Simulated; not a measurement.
# CaRe3: one candidate structure

Where does CaRe3 go from the start given, Cu3Au (L1_2) type (Pm-3m, No. 221)?

Method: DFT PBE, scalar-relativistic, plane waves, PAW.

### 1 Starting point

Symmetry: Pm-3m, No. 221, cubic system. Conventional cell: a = 4.115 Å, b = 4.115 Å, c = 4.115 Å, α = 90.00°, β = 90.00°, γ = 90.00°. Around Ca (site symmetry m-3m) lie 12 Re at 2.91 Å. Re (site symmetry 4/mmm) has 4 Ca at 2.91 Å and 8 Re at 2.91 Å as nearest neighbours.

Structure file:

```
Ca Re
1.0
     4.11485    0.00000    0.00000
     0.00000    4.11485    0.00000
     0.00000    0.00000    4.11485
Ca Re
1 3
Direct
  0.00000 0.00000 0.00000
  0.00000 0.50000 0.50000
  0.50000 0.00000 0.50000
  0.50000 0.50000 0.00000
```

### 2 A first look at the start

input.yaml reads:

```yaml
crystal:
  lattice:
    - [4.1148537117, 0.0, 0.0]
    - [0.0, 4.1148537117, 0.0]
    - [0.0, 0.0, 4.1148537117]
  atoms:
    - { symbol: Ca, position: [0.0, 0.0, 0.0] }
    - { symbol: Re, position: [0.0, 0.5, 0.5] }
    - { symbol: Re, position: [0.5, 0.0, 0.5] }
    - { symbol: Re, position: [0.5, 0.5, 0.0] }
basis:
  ecutwfc: 420
kpoints:
  mp_grid: { grid: [4, 4, 4] }
hamiltonian:
  xc: pbe
scf:
  occupations: { method: gaussian, width: 0.1 }
  lower_state_search: "off"
output:
  forces: true
  stress: true
  eigenvalues: true
```

The run is started by

```sh
$ dft run input.yaml --threads 1 --pin off --max-ram 2560MiB --backend cpu --events-out ev --progress --plain --runs-dir out
```

Output, shortened:

```text
Warning: RAYON_NUM_THREADS=1 ignored (pool sized by the plan → 1); use --threads N
[...]
Pseudopotentials: kind: paw
Pseudopotential: Ca, paw, valence charge 10, recommended cutoff 420 eV (normal), Ca.paw
Pseudopotential: Re, paw, valence charge 15, recommended cutoff 420 eV (normal), Re.paw
Functional definition: PBE
[...]
Crystal: 4 atoms, lattice volume = 69.673 Å³
Basis set: ecut = 420 eV, 1357 PW (Γ), exchange–correlation on 60×60×60 points (8 copies of the dense FFT grid, shifted against one another)
Bands: 33, of which v1, the nominal top of the filled ones, is band 28 counted from 1 (27 counted from 0)
Symmetry: 48 space group operations
Space group: Pm-3m (ITA 221), of the structure as read, at distance tolerance 4.1e-5 Å
k-points: 10 of 64
[...]
SCF iter   1: F=—  HF=-34416.719701 eV  |F-HF|=—  |Δ(HF+E_count)|=         —  Δρ=9.11e-3  dr2=3.25e-2  ethr=1.77e-3  ⟨swp⟩=5.0  Hψ=1211  notcnv=0
[...]
SCF iter   6: F=-34416.712748 eV  HF=-34416.712748 eV  |F-HF|=1.75e-10  |Δ(HF+E_count)|=   5.99e-8  Δρ=5.83e-6  dr2=1.57e-8  ethr=1.82e-10  ⟨swp⟩=6.1  Hψ=1363  notcnv=0
[...]
SCF converged after 6 iterations
Free energy (F): -34416.712748 eV
[...]
E sigma→0 (E₀):  -34416.694508 eV
Entropy (-TS):   -0.036479 eV (-9.120 meV/atom)
Fermi energy:    18.058348 eV
[...]
--- Forces (eV/Å), atoms counted from 1 ---
  atom   1  Ca    -0.00000000     0.00000000    -0.00000000
  atom   2  Re     0.00000000    -0.00000000    -0.00000000
  atom   3  Re    -0.00000000    -0.00000000    -0.00000000
  atom   4  Re     0.00000000     0.00000000     0.00000000
[...]
--- Stress (GPa, compression-positive) ---
       -4.908599       0.000000       0.000000
       -0.000000      -4.908599       0.000000
        0.000000      -0.000000      -4.908599
  P = ⅓ Tr σ = -4.9086 GPa (-49.086 kbar)
--- Band table (eV; the first three rows and the last of 10) ---
[...]
```

Run time: 1.6 s. Hardware: 1 thread of Arm Neoverse V2, shared host; peak memory 0.3 GiB.

Read-out: pressure -4.9 GPa, largest force 0.00 eV/Å, gap on this mesh none (metal). With stress or forces this large, a rough relaxation on a coarse mesh goes ahead of the careful one.

### 3 A loose first relaxation

Edit input.yaml of step 2 so:

```diff
@@ -23 +23,6 @@
   eigenvalues: true
+relax:
+  adjacent_minimum: "off"
+  f_tol: 0.04
+  max_steps: 70
+  cell: { stress_tol: 0.4 }
```

The run is started by

```sh
$ dft run input.yaml --threads 1 --pin off --max-ram 2560MiB --backend cpu --events-out ev --progress --plain --runs-dir out
```

Output:

```text
Warning: RAYON_NUM_THREADS=1 ignored (pool sized by the plan → 1); use --threads N
Engine: dft, aarch64-unknown-linux-gnu
[... 4 set-up lines as earlier in the session ...]
  parameter kappa = 0.804
  parameter beta = 0.06672455060314922
  exchange = pbe_x(kappa = kappa, mu = beta*pi^2/3)
  correlation = pbe_c(beta = beta)
Crystal: 4 atoms, lattice volume = 69.673 Å³
Basis set: ecut = 420 eV, 1357 PW (Γ), exchange–correlation on 60×60×60 points (8 copies of the dense FFT grid, shifted against one another)
Bands: 33, of which v1, the nominal top of the filled ones, is band 28 counted from 1 (27 counted from 0)
[... 2 set-up lines as earlier in the session ...]
k-points: 10 of 64
Non-local potential: Ca, projectors of the file, l = 0: 3, l = 1: 2, l = 2: 2
Non-local potential: Re, projectors of the file, l = 0: 3, l = 1: 2, l = 2: 2, l = 3: 1
PAW form: soft (Blöchl's): semilocal exchange-correlation on the pseudo side does not see the compensation charge
PAW one-centre angular grid: Ca, 110 points (default); XC on 64 Gauss nodes
PAW one-centre angular grid: Re, 590 points (default); XC on 64 Gauss nodes
Initial density: superposition of atomic densities (neutral atoms: chi_scale 0, normalization atom), corrected by the library's trained network
Initial wavefunctions: pseudopotential atomic-orbital guess
Functional: x = pbe(κ = 0.804, μ = 0.2195149727645171), c = pbe(β = 0.06672455060314922)
SCF iter   1: F=—  HF=-34416.719701 eV  |F-HF|=—  |Δ(HF+E_count)|=         —  Δρ=9.11e-3  dr2=3.25e-2  ethr=1.77e-3  ⟨swp⟩=5.0  Hψ=1211  notcnv=0
preconditioner: auto → Kerker (q_TF=auto, 2.623 Å⁻¹)  [metal: Δε(μ)=0.034 eV  Ē_g=7.258 eV  σ=0.100 eV  W_gap=0.19  n_scr=18 (ndim 8)  ℏωp=24.0 eV  f_vac=0.000  D(μ)=7.30/eV (n_scr^D=92)]
SCF iter   2: F=—  HF=-34416.714520 eV  |F-HF|=—  |Δ(HF+E_count)|=   5.18e-3  Δρ=4.72e-3  dr2=9.35e-3  ethr=5.91e-5  ⟨swp⟩=1.2  Hψ=412  notcnv=0
SCF iter   3: F=—  HF=-34416.712804 eV  |F-HF|=—  |Δ(HF+E_count)|=   1.72e-3  Δρ=6.14e-4  dr2=4.38e-4  ethr=1.70e-5  ⟨swp⟩=2.1  Hψ=420  notcnv=0
SCF iter   4: F=—  HF=-34416.712724 eV  |F-HF|=—  |Δ(HF+E_count)|=   7.96e-5  Δρ=1.10e-4  dr2=7.17e-6  ethr=7.96e-7  ⟨swp⟩=2.0  Hψ=438  notcnv=0
SCF iter   5: F=—  HF=-34416.712748 eV  |F-HF|=—  |Δ(HF+E_count)|=   2.36e-5  Δρ=3.02e-5  dr2=4.70e-7  ethr=1.30e-8  ⟨swp⟩=2.4  Hψ=486  notcnv=0
SCF iter   6: F=-34416.712748 eV  HF=-34416.712748 eV  |F-HF|=1.75e-10  |Δ(HF+E_count)|=   5.99e-8  Δρ=5.83e-6  dr2=1.57e-8  ethr=1.82e-10  ⟨swp⟩=6.1  Hψ=1363  notcnv=0
SCF 1 converged in 6 iterations: F = -34416.712748 eV  dr2 = 1.57e-8
relax step   1: F+E_penalty+E_count = -34416.71274760 eV  Δ(F+E_penalty+E_count) = +0.000e0 eV  max|allowed force component| = 5.200e-29 eV/Å  Δτ_max = 0.0000 Å  P = -4.909 GPa  Ω = 69.673 Å³  (6 SCF iters, dr2 threshold 1.00e-7 eV, accepted)
Crystal: 4 atoms, lattice volume = 62.765 Å³
Basis set: ecut = 420 eV, 1237 PW (Γ), exchange–correlation on 60×60×60 points (8 copies of the dense FFT grid, shifted against one another)
Initial density: handed on by an earlier stage of this run
Initial wavefunctions: those handed on with the density
iter 1 solved again at ethr=1.35e-4 eV; its pass at ethr=3.10e-3 eV (dr2=7.42e-2 eV) is discarded
SCF iter   1: F=—  HF=-34416.504680 eV  |F-HF|=—  |Δ(HF+E_count)|=         —  Δρ=6.96e-3  dr2=7.48e-2  ethr=1.35e-4  ⟨swp⟩=1.0  Hψ=1541  notcnv=0
preconditioner: auto → Kerker (q_TF=auto, 2.669 Å⁻¹)  [metal: Δε(μ)=0.110 eV  Ē_g=7.696 eV  σ=0.100 eV  W_gap=0.49  n_scr=18 (ndim 8)  ℏωp=25.2 eV  f_vac=0.000  D(μ)=6.06/eV (n_scr^D=80)]
SCF iter   2: F=—  HF=-34416.490729 eV  |F-HF|=—  |Δ(HF+E_count)|=   1.40e-2  Δρ=3.74e-3  dr2=2.32e-2  ethr=1.35e-4  ⟨swp⟩=2.1  Hψ=395  notcnv=0
SCF iter   3: F=—  HF=-34416.484717 eV  |F-HF|=—  |Δ(HF+E_count)|=   6.01e-3  Δρ=8.49e-4  dr2=9.87e-4  ethr=4.22e-5  ⟨swp⟩=2.0  Hψ=449  notcnv=0
SCF iter   4: F=—  HF=-34416.484377 eV  |F-HF|=—  |Δ(HF+E_count)|=   3.41e-4  Δρ=1.92e-4  dr2=1.65e-5  ethr=1.79e-6  ⟨swp⟩=2.0  Hψ=446  notcnv=0
SCF iter   5: F=—  HF=-34416.484358 eV  |F-HF|=—  |Δ(HF+E_count)|=   1.89e-5  Δρ=3.72e-5  dr2=6.22e-7  ethr=3.00e-8  ⟨swp⟩=2.0  Hψ=392  notcnv=0
SCF iter   6: F=-34416.484358 eV  HF=-34416.484358 eV  |F-HF|=2.02e-9  |Δ(HF+E_count)|=   6.75e-8  Δρ=7.72e-6  dr2=2.56e-8  ethr=7.27e-10  ⟨swp⟩=5.5  Hψ=1331  notcnv=0
SCF 2 converged in 6 iterations: F = -34416.484358 eV  dr2 = 2.56e-8
relax step   2: F+E_penalty+E_count = -34416.48435800 eV  Δ(F+E_penalty+E_count) = +2.284e-1 eV  max|allowed force component| = 6.245e-30 eV/Å  Δτ_max = 0.0000 Å  P = +17.680 GPa  Ω = 62.765 Å³  energy of the carried Pulay correction = +4.228e-3 eV  (6 SCF iters, dr2 threshold 4.00e-7 eV, rejected (line search))
Crystal: 4 atoms, lattice volume = 68.046 Å³
iter 1 solved again at ethr=8.88e-5 eV; its pass at ethr=3.10e-3 eV (dr2=4.88e-2 eV) is discarded
SCF iter   1: F=—  HF=-34416.755825 eV  |F-HF|=—  |Δ(HF+E_count)|=         —  Δρ=5.27e-3  dr2=4.96e-2  ethr=8.88e-5  ⟨swp⟩=1.0  Hψ=1516  notcnv=0
preconditioner: auto → Kerker (q_TF=auto, 2.633 Å⁻¹)  [metal: Δε(μ)=0.051 eV  Ē_g=7.298 eV  σ=0.100 eV  W_gap=0.28  n_scr=18 (ndim 8)  ℏωp=24.2 eV  f_vac=0.000  D(μ)=7.03/eV (n_scr^D=80)]
SCF iter   2: F=—  HF=-34416.746822 eV  |F-HF|=—  |Δ(HF+E_count)|=   9.00e-3  Δρ=2.99e-3  dr2=1.73e-2  ethr=8.88e-5  ⟨swp⟩=1.7  Hψ=350  notcnv=0
SCF iter   3: F=—  HF=-34416.742321 eV  |F-HF|=—  |Δ(HF+E_count)|=   4.50e-3  Δρ=6.30e-4  dr2=4.43e-4  ethr=3.15e-5  ⟨swp⟩=2.0  Hψ=446  notcnv=0
SCF iter   4: F=—  HF=-34416.742175 eV  |F-HF|=—  |Δ(HF+E_count)|=   1.45e-4  Δρ=1.41e-4  dr2=1.63e-5  ethr=8.06e-7  ⟨swp⟩=2.0  Hψ=447  notcnv=0
SCF iter   5: F=—  HF=-34416.742187 eV  |F-HF|=—  |Δ(HF+E_count)|=   1.14e-5  Δρ=2.97e-5  dr2=4.10e-7  ethr=2.97e-8  ⟨swp⟩=2.0  Hψ=431  notcnv=0
SCF iter   6: F=—  HF=-34416.742184 eV  |F-HF|=—  |Δ(HF+E_count)|=   2.80e-6  Δρ=6.90e-6  dr2=3.32e-8  ethr=7.45e-10  ⟨swp⟩=2.3  Hψ=483  notcnv=0
SCF iter   7: F=-34416.742184 eV  HF=-34416.742184 eV  |F-HF|=1.38e-10  |Δ(HF+E_count)|=   2.21e-9  Δρ=1.05e-6  dr2=5.85e-10  ethr=4.65e-12  ⟨swp⟩=3.1  Hψ=1239  notcnv=0
SCF 3 converged in 7 iterations: F = -34416.742184 eV  dr2 = 5.85e-10
relax step   3: F+E_penalty+E_count = -34416.74218412 eV  Δ(F+E_penalty+E_count) = -2.944e-2 eV  max|allowed force component| = 5.588e-29 eV/Å  Δτ_max = 0.0000 Å  P = -0.610 GPa  Ω = 68.046 Å³  energy of the carried Pulay correction = +9.577e-4 eV  (7 SCF iters, accepted)
Crystal: 4 atoms, lattice volume = 67.834 Å³
iter 1 solved again at ethr=1.26e-7 eV; its pass at ethr=3.10e-3 eV (dr2=6.94e-5 eV) is discarded
SCF iter   1: F=—  HF=-34416.742732 eV  |F-HF|=—  |Δ(HF+E_count)|=         —  Δρ=2.12e-4  dr2=7.87e-5  ethr=1.26e-7  ⟨swp⟩=2.1  Hψ=1483  notcnv=0
preconditioner: auto → Kerker (q_TF=auto, 2.635 Å⁻¹)  [metal: Δε(μ)=0.053 eV  Ē_g=7.378 eV  σ=0.100 eV  W_gap=0.29  n_scr=18 (ndim 8)  ℏωp=24.3 eV  f_vac=0.000  D(μ)=7.10/eV (n_scr^D=80)]
SCF iter   2: F=—  HF=-34416.742728 eV  |F-HF|=—  |Δ(HF+E_count)|=   4.04e-6  Δρ=1.15e-4  dr2=2.54e-5  ethr=1.26e-7  ⟨swp⟩=2.0  Hψ=375  notcnv=0
SCF iter   3: F=—  HF=-34416.742721 eV  |F-HF|=—  |Δ(HF+E_count)|=   6.64e-6  Δρ=2.46e-5  dr2=8.74e-7  ethr=4.63e-8  ⟨swp⟩=2.0  Hψ=440  notcnv=0
iter 4 did not close the SCF: its close was put off for the readings that it lacked (scf_convergence_deferred on its scf_iter line)
SCF iter   4: F=-34416.742721 eV  HF=-34416.742721 eV  |F-HF|=3.87e-9  |Δ(HF+E_count)|=   2.94e-7  Δρ=5.52e-6  dr2=1.77e-8  ethr=1.59e-9  ⟨swp⟩=2.0  Hψ=443  notcnv=0
iter 5 did not close the SCF: its close was put off for the readings that it lacked (scf_convergence_deferred on its scf_iter line)
SCF iter   5: F=-34416.742721 eV  HF=-34416.742721 eV  |F-HF|=6.55e-11  |Δ(HF+E_count)|=  1.38e-10  Δρ=9.95e-7  dr2=5.43e-10  ethr=3.23e-11  ⟨swp⟩=2.0  Hψ=419  notcnv=0
SCF iter   6: F=-34416.742721 eV  HF=-34416.742721 eV  |F-HF|=7.28e-12  |Δ(HF+E_count)|=    0.00e0  Δρ=2.37e-7  dr2=3.45e-11  ethr=1.00e-12  ⟨swp⟩=1.0  Hψ=839  notcnv=0
SCF 4 converged in 6 iterations: F = -34416.742721 eV  dr2 = 3.45e-11
relax step   4: F+E_penalty+E_count = -34416.74272088 eV  Δ(F+E_penalty+E_count) = -5.368e-4 eV  max|allowed force component| = 2.925e-29 eV/Å  Δτ_max = 0.0000 Å  P = -0.009 GPa  Ω = 67.834 Å³  energy of the carried Pulay correction = +1.084e-3 eV  (6 SCF iters, dr2 threshold 4.00e-7 eV, accepted)
Initial wavefunctions: pseudopotential atomic-orbital guess (no wavefunctions were taken with the density)
iter 1 solved again at ethr=7.67e-8 eV; its pass at ethr=3.10e-3 eV (dr2=4.22e-5 eV) is discarded
SCF iter   1: F=—  HF=-34416.741562 eV  |F-HF|=—  |Δ(HF+E_count)|=         —  Δρ=9.51e-5  dr2=8.57e-7  ethr=7.67e-8  ⟨swp⟩=3.1  Hψ=2110  notcnv=0
preconditioner: auto → Kerker (q_TF=auto, 2.635 Å⁻¹)  [metal: Δε(μ)=0.052 eV  Ē_g=7.375 eV  σ=0.100 eV  W_gap=0.29  n_scr=18 (ndim 8)  ℏωp=24.3 eV  f_vac=0.000  D(μ)=7.10/eV (n_scr^D=80)]
SCF iter   2: F=—  HF=-34416.741567 eV  |F-HF|=—  |Δ(HF+E_count)|=   4.74e-6  Δρ=4.90e-5  dr2=2.14e-7  ethr=1.56e-9  ⟨swp⟩=2.5  Hψ=554  notcnv=0
iter 3 did not close the SCF: its close was put off for the readings that it lacked (scf_convergence_deferred on its scf_iter line)
SCF iter   3: F=-34416.741567 eV  HF=-34416.741567 eV  |F-HF|=5.38e-10  |Δ(HF+E_count)|=   4.76e-8  Δρ=2.59e-6  dr2=1.21e-9  ethr=3.88e-10  ⟨swp⟩=2.1  Hψ=534  notcnv=0
iter 4 did not close the SCF: its close was put off for the readings that it lacked (scf_convergence_deferred on its scf_iter line)
SCF iter   4: F=-34416.741567 eV  HF=-34416.741567 eV  |F-HF|=2.18e-11  |Δ(HF+E_count)|=  7.20e-10  Δρ=4.81e-7  dr2=8.18e-11  ethr=2.21e-12  ⟨swp⟩=2.1  Hψ=438  notcnv=0
iter 5 did not close the SCF: its close was put off for the readings that it lacked (scf_convergence_deferred on its scf_iter line)
SCF iter   5: F=-34416.741567 eV  HF=-34416.741567 eV  |F-HF|=2.91e-11  |Δ(HF+E_count)|=  7.28e-12  Δρ=5.45e-8  dr2=1.36e-12  ethr=1.00e-12  ⟨swp⟩=1.0  Hψ=330  notcnv=0
SCF iter   6: F=-34416.741567 eV  HF=-34416.741567 eV  |F-HF|=0.00e0  |Δ(HF+E_count)|=    0.00e0  Δρ=2.22e-8  dr2=1.27e-13  ethr=1.00e-12  ⟨swp⟩=1.0  Hψ=700  notcnv=0
SCF 5 converged in 6 iterations: F = -34416.741567 eV  dr2 = 1.27e-13
relax step   5: F+E_penalty+E_count = -34416.74156688 eV  Δ(F+E_penalty+E_count) = +1.154e-3 eV  max|allowed force component| = 1.920e-29 eV/Å  Δτ_max = 0.0000 Å  P = -0.009 GPa  Ω = 67.834 Å³  stress off target by 8.57e-3 GPa  SCF on the basis re-selected at this cell (its energy is not comparable with the rows above)  (6 SCF iters)
basis re-selected at this cell: Δ(F+E_penalty+E_count) = +1.154e-3 eV, ΔP = +0.000 GPa vs the last step (what re-selecting the basis moved, of the pressure what is left beyond the Pulay correction that the steps carried, after the strain that the cell walked since its last selection, with what the two solves' SCF thresholds leave and, on support functions, any second-order correction that the steps lacked; it is no measure of the basis error at this ecutwfc). This SCF's stress stands 8.57e-3 GPa from its target on what of the cell is left free (relax.cell.stress_tol is 4.00e-1 GPa) and its largest allowed force component is 1.92e-29 eV/Å (relax.f_tol is 4.00e-2 eV/Å): within both
SCF converged after 6 iterations
Free energy (F): -34416.741567 eV
Harris-Foulkes:  -34416.741567 eV  (|F-HF|=0.00e0)
Internal energy: -34416.706081 eV  (E = F + TS)
E sigma→0 (E₀):  -34416.723824 eV
Entropy (-TS):   -0.035486 eV (-8.872 meV/atom)
Fermi energy:    18.644384 eV
--- Per-component energies (eV) ---
  E_band       = -458.980844
  E_kinetic    = 1896.425848
  E_local      = -3308.739050  (includes V_loc(G=0)·N_el)
  E_nonlocal   = 218.698853
  E_hartree    = 1154.766272
  E_xc         = -1344.757910
  E_vxc        = -1078.075626  (∫ρ·V_xc dr)
  E_paw        = -26837.332222  (= ΣΔE_a)
  E_vpaw       = -496.823200  (= ΣTr[D̂ρ^β])
  E_aug_tail   = -0.000214  (compensation charges beyond the density's cutoff)
  E_ewald      = -6195.767658
  E_smearing   = -0.035486  (= −TS)
  E_closure    = -0.000000  (closes the sum)
  Σ components = -34416.741567   (vs F -34416.741567, Δ=0.00e0)
--- Forces (eV/Å), atoms counted from 1 ---
  atom   1  Ca    -0.00000000     0.00000000    -0.00000000
  atom   2  Re     0.00000000    -0.00000000     0.00000000
  atom   3  Re     0.00000000    -0.00000000     0.00000000
  atom   4  Re     0.00000000    -0.00000000     0.00000000
  max |Σ_I F_I| component: 5.78e-29 eV/Å
--- Stress (GPa, compression-positive) ---
       -0.008573      -0.000000       0.000000
       -0.000000      -0.008573      -0.000000
        0.000000      -0.000000      -0.008573
  P = ⅓ Tr σ = -0.0086 GPa (-0.086 kbar)
--- Band table (eV; the first three rows and the last of 10) ---
  k-point 0: bands = ["-61.1769", "-61.1152", "-61.1152", "-23.2960", "-23.2960", "-23.2960", "-22.9472", "-22.9472", "-22.9472", "-22.7883", "-22.7883", "-22.7883", "-19.9174", "-1.1485", "-1.1485", "-1.1485", "10.5156", "13.6686", "13.9793", "13.9793", "14.4793", "14.4793", "14.4793", "18.2749", "18.2749", "18.2749", "20.4091", "20.4091", "21.8129", "21.9211", "21.9211", "21.9211", "22.4486"]
  k-point 1: bands = ["-61.1690", "-61.1231", "-61.1152", "-23.2564", "-23.2564", "-23.2309", "-22.9618", "-22.9618", "-22.9511", "-22.8732", "-22.8148", "-22.8148", "-19.9010", "-1.2334", "-1.1648", "-1.1648", "11.3237", "14.1439", "14.3328", "14.6941", "14.7693", "15.0480", "15.0480", "17.7187", "18.4016", "18.4016", "19.5041", "19.5193", "19.5193", "19.5457", "20.3482", "20.8546", "22.4516"]
  k-point 2: bands = ["-61.1563", "-61.1358", "-61.1152", "-23.2047", "-23.2047", "-23.0655", "-23.0585", "-22.9909", "-22.9909", "-22.9549", "-22.8391", "-22.8391", "-19.8849", "-1.3159", "-1.1809", "-1.1809", "12.7041", "14.1690", "14.9319", "15.1941", "15.8624", "16.4419", "16.4419", "16.8955", "16.8955", "17.0481", "17.8985", "18.2011", "18.9354", "19.2089", "19.2089", "20.7127", "22.4546"]
  k-point 9: bands = ["-61.1356", "-61.1356", "-61.1356", "-23.4930", "-23.2168", "-23.2168", "-23.2168", "-22.8417", "-22.8417", "-22.7727", "-22.7727", "-22.7727", "-19.9064", "-1.2034", "-1.2034", "-1.2034", "13.3771", "13.3771", "13.3771", "14.5895", "16.9930", "16.9930", "16.9930", "18.0527", "18.0527", "18.0527", "18.6635", "19.0260", "19.0260", "20.1051", "20.1051", "20.1051", "21.8541"]
--- Relaxed structure (4 steps of the walk, 3 accepted, 1 SCFs on fresh bases) ---
  F+E_penalty+E_count = -34416.74156688 eV   max|allowed force component| = 1.920e-29 eV/Å   (the final SCF, on the basis selected at the relaxed cell)
  cell:  # Å, volume = 67.8336 Å³
    - [4.078323789894554, 3.0493890786131233e-34, 1.925929944387236e-34]
    - [3.0493890786131233e-34, 4.078323789894554, -6.419766481290786e-35]
    - [1.925929944387236e-34, -6.419766481290786e-35, 4.078323789894554]
  atoms:
    - { symbol: Ca, position: [-2.2060132215438827e-47, 1.801392706034578e-48, 3.9907776872150644e-48] }
    - { symbol: Re, position: [-9.656164344621084e-47, 0.5, 0.5] }
    - { symbol: Re, position: [0.5, 2.940041181101415e-50, 0.5] }
    - { symbol: Re, position: [0.5, 0.5, 2.2210674740866146e-48] }
```

Run time: 6.2 s. Hardware: 1 thread of Arm Neoverse V2, shared host; peak memory 0.32 GiB.

Step by step:

| step | E - E(step 1) (eV/cell) | largest force component (eV/Å) | pressure (GPa) | volume (Å³) |
| --- | --- | --- | --- | --- |
| 1 | 0.0000 | 0.0000 | -4.91 | 69.67 |
| 2 | 0.2284 | 0.0000 | 17.68 | 62.76 |
| 3 | -0.0294 | 0.0000 | -0.61 | 68.05 |
| 4 | -0.0300 | 0.0000 | -0.01 | 67.83 |
| 5 | -0.0288 | 0.0000 | -0.01 | 67.83 |

Step 1 is the start. Step 5 repeats the geometry before it on a plane-wave basis chosen anew for that cell, so its energy need not be comparable with the rows above. Step 2 was tried and not accepted.

|  | before | after | change |
| --- | --- | --- | --- |
| a (Å) | 4.115 | 4.078 | -0.9 % |
| b (Å) | 4.115 | 4.078 | -0.9 % |
| c (Å) | 4.115 | 4.078 | -0.9 % |
| volume (Å³/atom) | 17.42 | 16.96 | -2.6 % |
| shortest distance (Å) | 2.910 | 2.884 | -0.9 % |
| space group (0.01 Å) | Pm-3m | Pm-3m | same |

The run keeps the 48 symmetry operations of the start, so it could not have lowered the symmetry.

[end of part 1 of 2]
